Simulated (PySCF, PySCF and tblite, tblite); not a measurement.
# C8H7F: a path driven as a shift of bonds, and NMR exchange, part 2 of 2

PySCF and tblite. Atoms count from 0.

### Step 9. Shieldings, start: PBE0/pcSseg-1 in water

Job settings and geometry (Å):

```
{"job": {"kind": "nmr", "xc": "PBE0", "basis": "pcSseg-1", "solvent": "water", "pop": false}, "charge": 0, "multiplicity": 1}
F     -0.948708    -1.812514     0.165237
C     -0.576537    -0.614931    -0.269371
C     -1.296822     0.513723    -0.186760
C     -0.409229     1.679135    -0.591037
C      0.185497     2.085408     0.746964
C      1.344097     1.438815     0.965572
C      1.736391     0.659835    -0.221594
C      0.757695    -0.412092    -0.843606
C      0.782544     1.003800    -1.317289
H     -2.268578     0.611226     0.297722
H     -0.914566     2.477971    -1.152609
H     -0.366835     2.669475     1.486710
H      1.901135     1.434750     1.904133
H      2.789879     0.457323    -0.429438
H      1.239562    -1.226268    -1.389759
H      1.090889     1.294265    -2.324351
```

Output:

```text
coarse grid: 14120 points
cycle   1  E = -408.2095378044  dE =  1.752e+00  |g| = 4.839e-01  |ddm| = 3.827e+00
cycle   2  E = -408.1909826631  dE =  1.856e-02  |g| = 5.916e-01  |ddm| = 8.760e-01
cycle   3  E = -408.2578369411  dE = -6.685e-02  |g| = 7.368e-02  |ddm| = 4.852e-01
cycle   4  E = -408.2588454629  dE = -1.009e-03  |g| = 3.736e-02  |ddm| = 9.566e-02
cycle   5  E = -408.2591682388  dE = -3.228e-04  |g| = 8.705e-03  |ddm| = 4.088e-02
cycle   6  E = -408.2591822135  dE = -1.397e-05  |g| = 4.099e-03  |ddm| = 1.035e-02
cycle   7  E = -408.2591862208  dE = -4.007e-06  |g| = 6.116e-04  |ddm| = 3.968e-03
final grid: 138872 points
cycle   8  E = -408.3197155916  dE = -4.328e-05  |g| = 7.837e-03  |ddm| = 4.707e-02
cycle   9  E = -408.3197059618  dE =  9.630e-06  |g| = 1.061e-02  |ddm| = 2.138e-02
cycle  10  E = -408.3197310575  dE = -2.510e-05  |g| = 1.062e-03  |ddm| = 1.189e-02
cycle  11  E = -408.3197312456  dE = -1.881e-07  |g| = 3.019e-04  |ddm| = 1.118e-03
cycle  12  E = -408.3197312611  dE = -1.553e-08  |g| = 1.029e-04  |ddm| = 3.501e-04
cycle  13  E = -408.3197312635  dE = -2.396e-09  |g| = 3.493e-05  |ddm| = 1.091e-04
cycle  14  E = -408.3197312638  dE = -2.819e-10  |g| = 7.055e-06  |ddm| = 3.303e-05
converged SCF energy = -408.3197312638

GIAO shielding tensors (ppm)
atom      isotropic    diamagn.    paramagn.     s11        s22        s33       span
  0 F      306.541     473.518    -166.977    199.072    304.892    415.658    216.587
  1 C       22.204     243.478    -221.274    -55.885     44.555     77.941    133.827
  2 C       75.202     254.825    -179.624      2.123     58.622    164.860    162.737
  3 C      134.148     248.996    -114.847    118.426    136.864    147.154     28.729
  4 C       43.055     254.077    -211.023    -52.439     26.839    154.763    207.202
  5 C       55.664     249.029    -193.365    -39.514     57.296    149.209    188.723
  6 C      141.076     249.594    -108.518    101.351    144.524    177.351     76.000
  7 C      145.953     247.557    -101.604    110.780    138.664    188.415     77.635
  8 C      137.404     252.979    -115.575     93.331    131.480    187.401     94.070
  9 H       26.200      30.496      -4.296     22.451     25.780     30.368      7.916
 10 H       28.192      31.124      -2.932     23.886     24.378     36.311     12.424
 11 H       25.213      29.810      -4.596     22.231     25.335     28.075      5.844
 12 H       25.532      28.815      -3.283     22.845     25.370     28.380      5.535
 13 H       28.279      30.019      -1.739     22.008     25.937     36.894     14.885
 14 H       28.554      29.455      -0.901     22.084     26.461     37.117     15.033
 15 H       28.349      31.922      -3.573     22.618     25.183     37.246     14.627
```

Wall time 27 s (1 thread of Arm Neoverse V2, shared host); peak memory 0.95 GiB.

This run: HOMO -6.65 eV, LUMO 0.09 eV; dipole 1.95 D.

### Step 10. Shieldings, saddle of leg 1: PBE0/pcSseg-1 in water

Job settings and geometry (Å):

```
{"job": {"kind": "nmr", "xc": "PBE0", "basis": "pcSseg-1", "solvent": "water", "pop": false}, "charge": 0, "multiplicity": 1}
F     -1.306159    -2.553856     0.381997
C     -0.890029    -1.394326    -0.115904
C     -1.515208    -0.183263     0.138903
C     -0.700616     0.920954    -0.449963
C     -0.243567     1.190131     0.945857
C      1.042359     0.700267     1.148038
C      1.533415     0.136737    -0.024882
C      0.281931    -1.248760    -0.842536
C      0.512607     0.201632    -1.112701
H     -2.467133    -0.053874     0.651015
H     -1.203516     1.711623    -1.022641
H     -0.850150     1.723511     1.677847
H      1.551135     0.669939     2.112351
H      2.530321    -0.280042    -0.168883
H      0.916297    -2.059458    -1.196827
H      0.808313     0.518784    -2.121670
```

Output:

```text
coarse grid: 14120 points
cycle   1  E = -408.2014844309  dE =  1.696e+00  |g| = 4.627e-01  |ddm| = 3.788e+00
cycle   2  E = -408.1882750471  dE =  1.321e-02  |g| = 5.553e-01  |ddm| = 8.460e-01
cycle   3  E = -408.2447949577  dE = -5.652e-02  |g| = 7.394e-02  |ddm| = 4.642e-01
cycle   4  E = -408.2457505207  dE = -9.556e-04  |g| = 3.953e-02  |ddm| = 1.002e-01
cycle   5  E = -408.2461502111  dE = -3.997e-04  |g| = 8.746e-03  |ddm| = 4.276e-02
cycle   6  E = -408.2461671321  dE = -1.692e-05  |g| = 3.105e-03  |ddm| = 1.020e-02
cycle   7  E = -408.2461693580  dE = -2.226e-06  |g| = 3.013e-04  |ddm| = 3.307e-03
final grid: 138872 points
cycle   8  E = -408.3068164503  dE = -4.095e-05  |g| = 7.811e-03  |ddm| = 4.857e-02
cycle   9  E = -408.3068086948  dE =  7.756e-06  |g| = 1.009e-02  |ddm| = 1.774e-02
cycle  10  E = -408.3068319711  dE = -2.328e-05  |g| = 1.081e-03  |ddm| = 1.026e-02
cycle  11  E = -408.3068321580  dE = -1.869e-07  |g| = 2.280e-04  |ddm| = 1.121e-03
cycle  12  E = -408.3068321661  dE = -8.101e-09  |g| = 5.207e-05  |ddm| = 2.360e-04
cycle  13  E = -408.3068321664  dE = -3.312e-10  |g| = 3.559e-05  |ddm| = 8.229e-05
cycle  14  E = -408.3068321668  dE = -3.472e-10  |g| = 4.228e-06  |ddm| = 3.788e-05
converged SCF energy = -408.3068321668

GIAO shielding tensors (ppm)
atom      isotropic    diamagn.    paramagn.     s11        s22        s33       span
  0 F      328.545     472.404    -143.859    237.479    328.364    419.792    182.313
  1 C       29.938     247.175    -217.237    -16.741     33.669     72.885     89.627
  2 C      109.984     256.216    -146.232     51.938    108.934    169.080    117.141
  3 C      136.829     246.078    -109.249    122.477    139.349    148.661     26.184
  4 C       88.950     253.290    -164.340     24.374     84.209    158.266    133.892
  5 C       67.539     249.006    -181.467     -1.053     46.729    156.943    157.995
  6 C       88.926     253.293    -164.367     24.337     84.174    158.267    133.930
  7 C      110.025     256.209    -146.184     51.986    108.985    169.105    117.119
  8 C      136.820     246.082    -109.262    122.466    139.334    148.659     26.193
  9 H       26.662      30.455      -3.794     19.625     26.786     33.575     13.950
 10 H       28.806      30.581      -1.775     22.857     23.457     40.105     17.249
 11 H       25.948      30.640      -4.692     19.393     26.456     31.995     12.602
 12 H       25.886      29.239      -3.352     21.322     25.714     30.624      9.302
 13 H       25.947      30.640      -4.693     19.394     26.454     31.993     12.598
 14 H       26.663      30.452      -3.789     19.622     26.786     33.581     13.959
 15 H       28.806      30.582      -1.776     22.857     23.457     40.104     17.248
```

Run time: 27 s. Hardware: 1 thread of Arm Neoverse V2, shared host; peak memory 0.94 GiB.

Key values: HOMO -5.90 eV, LUMO -0.37 eV; dipole 2.10 D.

### Step 11. The path in numbers

Job settings and geometry (Å):

```
{"job": {"smiles": "FC1=CC2C=CC3C1C23", "charge": 0, "mult": 1, "motion": "shift", "what": "Cope rearrangement", "atoms": [2, 1, 7, 6, 5, 4], "drives": [{"terms": [["d", [7, 6], 1], ["d", [2, 4], -1]], "neg": true, "n": 14}], "study": "path", "level": {"kind": "nmr", "xc": "PBE0", "basis": "pcSseg-1", "solvent": "water"}, "fields": [60, 200, 250], "first": 4, "seed": 575, "refine": {"xc": "PBE0", "basis": "def2-SVP"}, "kind": "path"}, "charge": 0, "multiplicity": 1}
F     -0.942526    -1.812084     0.182225
C     -0.548276    -0.596047    -0.232167
C     -1.260054     0.527923    -0.156245
C     -0.399076     1.683718    -0.610674
C      0.168298     2.044580     0.742845
C      1.315218     1.401019     0.961029
C      1.728129     0.657408    -0.230467
C      0.764625    -0.398933    -0.844012
C      0.778579     1.018763    -1.334027
H     -2.231344     0.650005     0.284567
H     -0.916918     2.476303    -1.144309
H     -0.383281     2.636211     1.451069
H      1.889546     1.407414     1.870028
H      2.777032     0.468765    -0.404181
H      1.229466    -1.219603    -1.369008
H      1.076995     1.314476    -2.326146
```

Output:

```text
stationary points (kcal/mol above the start)
  n  kind          group   xTB      DFT    lowest mode
  0  minimum      C1       0.00     0.00     175.1
  1  saddle       Cs       7.33     8.28    -435.6
  2  minimum      C1       0.00     0.00     175.2

GFN2-xTB energies: T/K, barrier G, reaction G (kcal/mol), k forward, k back (1/s)
 150.00     6.31     0.00   1.97e+03   1.98e+03
 200.00     6.34     0.00   4.86e+05   4.89e+05
 250.00     6.38     0.00   1.37e+07   1.38e+07
 298.15     6.43     0.00   1.21e+08   1.21e+08
 350.00     6.48     0.00   6.54e+08   6.56e+08
 400.00     6.54     0.00   2.22e+09   2.22e+09
 500.00     6.68     0.00   1.25e+10   1.25e+10

PBE0-D3(BJ)/def2-SVP energies: T/K, barrier G, reaction G (kcal/mol), k forward, k back (1/s)
 150.00     8.29     0.00       2.62       2.63
 200.00     8.32     0.00   3.38e+03    3.4e+03
 250.00     8.36     0.00   2.58e+05   2.59e+05
 298.15     8.40     0.00   4.31e+06   4.33e+06
 350.00     8.46     0.00   3.82e+07   3.83e+07
 400.00     8.52     0.00   1.85e+08   1.86e+08
 500.00     8.66     0.00   1.71e+09   1.71e+09

PBE0/pcSseg-1 + D3(BJ), IEF-PCM water energies: T/K, barrier G, reaction G (kcal/mol), k forward, k back (1/s)
 150.00     7.26     0.00       81.4         82
 200.00     7.29     0.00   4.46e+04   4.48e+04
 250.00     7.33     0.00   2.03e+06   2.03e+06
 298.15     7.38     0.00   2.43e+07   2.44e+07
 350.00     7.43     0.00   1.67e+08   1.67e+08
 400.00     7.49     0.00   6.72e+08   6.74e+08
 500.00     7.63     0.00    4.8e+09   4.81e+09
```

Barriers by level (kcal/mol; entropies in cal/(mol K)). Zero-point and thermal terms come from xTB in every row. ΔG‡ leaves symmetry out; the rate counts one path; effective ΔG‡, where given, is the barrier that would give that rate by Eyring's equation alone:

| level | ΔE‡ | with zero-point | ΔH‡ | ΔS‡ | ΔG‡ (298 K) | ΔE of reaction | k at 298 K (1/s) | effective ΔG‡ |
| --- | --- | --- | --- | --- | --- | --- | --- | --- |
| GFN2-xTB | 7.33 | 6.28 | 6.12 | -1.0 | 6.43 | 0.00 | 1.2e+08 | 6.43 |
| PBE0-D3(BJ)/def2-SVP | 9.31 | 8.25 | 8.10 | -1.0 | 8.40 | 0.00 | 4.3e+06 | 8.40 |
| PBE0/pcSseg-1 + D3(BJ), IEF-PCM water | 8.28 | 7.23 | 7.07 | -1.0 | 7.38 | 0.00 | 2.4e+07 | 7.38 |

Sites that the driver pairs across this motion, and where their lines would merge (no couplings; faster rotations or exchange between molecules can average them sooner):

| nucleus | sites: shielding (ppm) | proton frequency (MHz) | spread (Hz) | coalescence (K) | lines at 298 K |
| --- | --- | --- | --- | --- | --- |
| ¹³C | C4: 43.1; C6: 141.1 | 60 | 1479 | 176 | 1 |
| ¹³C | C4: 43.1; C6: 141.1 | 200 | 4930 | 186 | 1 |
| ¹³C | C4: 43.1; C6: 141.1 | 250 | 6163 | 188 | 1 |
| ¹³C | C2: 75.2; C7: 146.0 | 60 | 1068 | 173 | 1 |
| ¹³C | C2: 75.2; C7: 146.0 | 200 | 3559 | 183 | 1 |
| ¹³C | C2: 75.2; C7: 146.0 | 250 | 4449 | 185 | 1 |
| ¹H | H11: 25.21; H13: 28.28 | 60 | 184 | 160 | 1 |
| ¹H | H11: 25.21; H13: 28.28 | 200 | 613 | 169 | 1 |
| ¹H | H11: 25.21; H13: 28.28 | 250 | 766 | 171 | 1 |
| ¹H | H9: 26.20; H14: 28.55 | 60 | 141 | 158 | 1 |
| ¹H | H9: 26.20; H14: 28.55 | 200 | 471 | 167 | 1 |
| ¹H | H9: 26.20; H14: 28.55 | 250 | 589 | 169 | 1 |

### Step 12. Results

This closing draws on all 2 parts.

```
                                       quantity                              value
barrier (PBE0/pcSseg-1 + D3(BJ), IEF-PCM water)   ΔE‡ 8.3, ΔG‡(298 K) 7.4 kcal/mol
                             barrier (GFN2-xTB)                   ΔE‡ 7.3 kcal/mol
                                  rate at 298 K                        2.4e+07 s⁻¹
                                end of the path  the start, renumbered or mirrored
                          coalescence of ¹³C C4                   188 K at 250 MHz
```

What this shows: DFT puts the top 8.3 kcal/mol above the start (xTB: 7.3); the rate from the DFT barrier is 2.4e+07 s⁻¹ at 298 K. An error of 1.4 kcal/mol changes that rate tenfold. The ¹³C lines of C4 and its partners, 6163 Hz apart at 250 MHz, merge at 188 K, so by this path alone the exchange at 298 K is fast for them; other paths were not followed.
